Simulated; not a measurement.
**Cl3FH2Si (built from SMILES Cl[SiH](Cl)Cl.F): search for a transition state**

Wanted: the transition state of a four-centre ligand exchange (form Si1–F7, H2–H6 and break Si1–H2, H6–F7). The guess is relaxed with those distances held, a saddle search follows, and vibrations and two downhill relaxations check it.

Computed with an electronic-structure code, Gaussian basis. Level: PBE0-D4, def2-SVP first, then def2-TZVP.

31 further runs of the same task are left out: 31 set aside as unsound or not needed.

## 1. The system as given

The guess: 7 atoms, charge 0, spin multiplicity 1.

Atoms are counted from 1 here; the program's logs count them from 0.

Bond lengths: Si1–Cl3 2.049 Å, Si1–Cl4 1.998 Å, Si1–Cl5 1.996 Å. Angles: Cl3–Si1–Cl4 103.6°, Cl3–Si1–Cl5 104.9°, Cl4–Si1–Cl5 120.7°.

Geometry (Å):

```mol
Cl3FH2Si
  3D, bonds by distance, orders not assigned

  7  3  0  0  0  0  0  0  0  0999 V2000
   -0.4541   -0.1062   -0.1058 Si  0  0
    1.3739   -0.4566   -0.3301 H   0  0
   -0.9414   -1.6747   -1.3308 Cl  0  0
   -1.3495   -0.5642    1.6209 Cl  0  0
   -0.9849    1.5246   -1.1263 Cl  0  0
    1.5303    0.2637    0.3191 H   0  0
    0.8257    1.0135    0.9530 F   0  0
  1  3  8  0
  1  4  8  0
  1  5  8  0
M  END
```

Distances that are to change: Si1–F7 2.00 Å, H2–H6 0.98 Å, Si1–H2 1.87 Å, H6–F7 1.21 Å.

## 2. Constrained relaxation of the guess

Contents of hold/in.yaml:

```yaml
crystal:
  periodic: [false, false, false]
  atoms:
    - {symbol: Si, position_ang: [-0.454100, -0.106200, -0.105800]}
    - {symbol: H, position_ang: [1.373900, -0.456600, -0.330100]}
    - {symbol: Cl, position_ang: [-0.941400, -1.674700, -1.330800]}
    - {symbol: Cl, position_ang: [-1.349500, -0.564200, 1.620900]}
    - {symbol: Cl, position_ang: [-0.984900, 1.524600, -1.126300]}
    - {symbol: H, position_ang: [1.530300, 0.263700, 0.319100]}
    - {symbol: F, position_ang: [0.825700, 1.013500, 0.953000]}
basis:
  gaussian: {orbitals: def2-SVP}
hamiltonian: {xc: pbe0, dispersion: d4}
relax: {f_tol: 0.08, max_steps: 120, escape_saddle: false, constraints: [{distance: [0, 6]}, {distance: [1, 5]}, {distance: [0, 1]}, {distance: [5, 6]}]}
```

No record of the launch command was kept for these runs.

The runs that follow: Force constants to start from; Saddle search in the small basis; Saddle search in triple zeta; Checking the order of the point; Relaxing after a step of 0.30 Å one way along the mode; Relaxing after a step of 0.30 Å the other way along the mode.

What does the calculation give? Wanted: imaginary mode; barrier from the start side; barrier from the end side; energy of the step; pairs that change; zero-point energy at the saddle.

As calculated:

```
                       quantity                                                     value
                 imaginary mode                                                1086i cm⁻¹
    barrier from the start side                                                  1.525 eV
      barrier from the end side                                                  2.629 eV
             energy of the step                                                 -1.104 eV
              pairs that change  Si1–F7 formed, H2–H6 formed, Si1–H2 broken, H6–F7 broken
zero-point energy at the saddle                                                  0.616 eV
```

In words: The point has a single imaginary mode (1086i cm⁻¹), as a transition state must. It joins the planned start and end. At PBE0-D4/def2-TZVP the electronic barrier is 1.525 eV, about 59 kT at 298 K, and the step runs 1.104 eV downhill. The barrier is thin enough for tunnelling; the leading (Wigner) term alone is a factor of 2.1 at 298 K. A step off the saddle overshot and began above it in energy, so the link to its end is likely but not proven. The ends are the nearest minima, not always the lowest complexes.

Time and hardware: 136 of the runs behind this (inputs of 2 to 7 atoms) took 0.05 s to 2.8 min of wall time each (median 2.7 s), on 4 threads (processor not recorded). Among them: PBE0-D4/def2-TZVP relaxation (4 runs, 2 to 5 atoms), 0.1 to 11 s each; PBE0-D4/def2-SVP (2 runs, 7 atoms), 5.5 to 32 s each; PBE0-D4/def2-TZVP vibrational analysis (7 runs, 2 to 7 atoms), 0.15 to 92 s each; PBE0-D4/def2-TZVP (2 runs, 7 atoms), 2 to 2.8 min each. The times give a sense of scale, and aren't a controlled comparison. The program was a development build.
